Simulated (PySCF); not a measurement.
**HInO at other levels of theory**

Aim: see what other levels and later steps give for HInO.

Computed with PySCF 2.14.0. Level: each script names its method and basis.

3 further runs of the same task are left out: 1 for a known fault of the program, 2 that didn't finish.

**1. The system as given**

HInO: 3 atoms, charge 0, spin multiplicity 1.

Bond lengths: In1–O2 1.818 Å, In1–H3 1.664 Å. Angles: O2–In1–H3 180.0°.

Geometry (Å):

| atom | x (Å) | y (Å) | z (Å) |
| --- | --- | --- | --- |
| In1 | 0.00000 | 0.00000 | 0.20780 |
| O2 | 0.00000 | 0.00000 | -1.61030 |
| H3 | 0.00000 | 0.00000 | 1.87140 |

**2. Base script**

File input.py:

```python
from pyscf import gto, scf, mp

mol = gto.M(
    atom='In 0 0 0.2078; O 0 0 -1.6103; H 0 0 1.8714',
    basis='ano-rcc-vdzp',
    charge=0,
    spin=0,
    symmetry=True,
    verbose=3,
)
mf = scf.RHF(mol)
mf = mf.sfx2c1e()
mf.kernel()
mp.MP2(mf, frozen=19).kernel()
mf.dip_moment()
print('orbital energies (hartree):', mf.mo_energy[..., max(0, mol.nelec[1]-3):mol.nelec[0]+3].round(4))
```

Run with:

```sh
> OMP_NUM_THREADS=1 python input.py
```

What it wrote:

```text
converged SCF energy = -5953.63418101811
E(RMP2) = -5954.26394187774  E_corr = -0.629760859629118
E(SCS-RMP2) = -5954.20294417356  E_corr = -0.568763155456671
Dipole moment(X, Y, Z, Debye):  0.00000,  0.00000,  6.39536
orbital energies (hartree): [-0.4157 -0.389  -0.389   0.0403  0.0403  0.0923]
```

Wall time 14 s (1 thread of Arm Neoverse N1, shared host); peak memory 0.16 GiB.

It gives: E(SCF) = -5953.634181 Eh, E(MP2) − E(SCF) = -0.62976 Eh, μ = 6.40 D (of the SCF density).

**3. SCF alone**

Edit 1 changes step after the SCF: mp2 → none.

input.py: that of step 2 with these lines changed.

```diff
@@ -1,2 +1,2 @@
-from pyscf import gto, scf, mp
+from pyscf import gto, scf
 
@@ -13,3 +13,2 @@
 mf.kernel()
-mp.MP2(mf, frozen=19).kernel()
 mf.dip_moment()
```

Run with:

```sh
> OMP_NUM_THREADS=1 python input.py
```

What it wrote:

```text
converged SCF energy = -5953.63418101811
Dipole moment(X, Y, Z, Debye):  0.00000,  0.00000,  6.39536
orbital energies (hartree): [-0.4157 -0.389  -0.389   0.0403  0.0403  0.0923]
```

It took 14 s on 1 thread of Arm Neoverse N1, shared host.

Outcome: E(SCF) = -5953.634181 Eh (no change), μ = 6.40 D.

**4. Stability test**

Edit 2 changes step after the SCF: mp2 → stability; point-group symmetry: on → off.

input.py: that of step 2 with these lines changed.

```diff
@@ -1,2 +1,2 @@
-from pyscf import gto, scf, mp
+from pyscf import gto, scf
 
@@ -7,3 +7,2 @@
     spin=0,
-    symmetry=True,
     verbose=3,
@@ -13,3 +12,3 @@
 mf.kernel()
-mp.MP2(mf, frozen=19).kernel()
+mf.stability(internal=True, external=True)
 mf.dip_moment()
```

Run with:

```sh
> OMP_NUM_THREADS=1 python input.py
```

What it wrote:

```text
converged SCF energy = -5953.6341810181
<class 'pyscf.x2c.sfx2c1e.sfX2C1eRHF'> wavefunction is stable in the internal stability analysis
<class 'pyscf.x2c.sfx2c1e.sfX2C1eRHF'> wavefunction is stable in the real -> complex stability analysis
<class 'pyscf.x2c.sfx2c1e.sfX2C1eRHF'> wavefunction is stable in the RHF/RKS -> UHF/UKS stability analysis
Dipole moment(X, Y, Z, Debye): -0.00000, -0.00000,  6.39536
orbital energies (hartree): [-0.4157 -0.389  -0.389   0.0403  0.0403  0.0923]
```

Run time: 16 s. Hardware: 1 thread of Arm Neoverse N1, shared host.

Result: E(SCF) = -5953.634181 Eh (no change), μ = 6.40 D, internal stable; real -> complex stable; RHF/RKS -> UHF/UKS stable.

**5. Side by side**

| run | E(SCF) (hartree) | from base (eV) | gap (eV) | SCF dipole (D) | after the SCF |
| --- | --- | --- | --- | --- | --- |
| base | -5953.634181 | 0 | 11.68 | 6.40 | MP2 correlation -17.137 eV, core frozen |
| SCF alone | -5953.634181 | 0.0000 | 11.68 | 6.40 | n/a |
| stability test | -5953.634181 | 0.0000 | 11.68 | 6.40 | stable |

Wall time on 1 thread of Arm Neoverse N1, shared host, start-up included: base 14 s; SCF alone 14 s; stability test 16 s.

**Reading.** Total energies from different bases, Hamiltonians or methods carry different errors, so properties are taken as differences within one set-up.
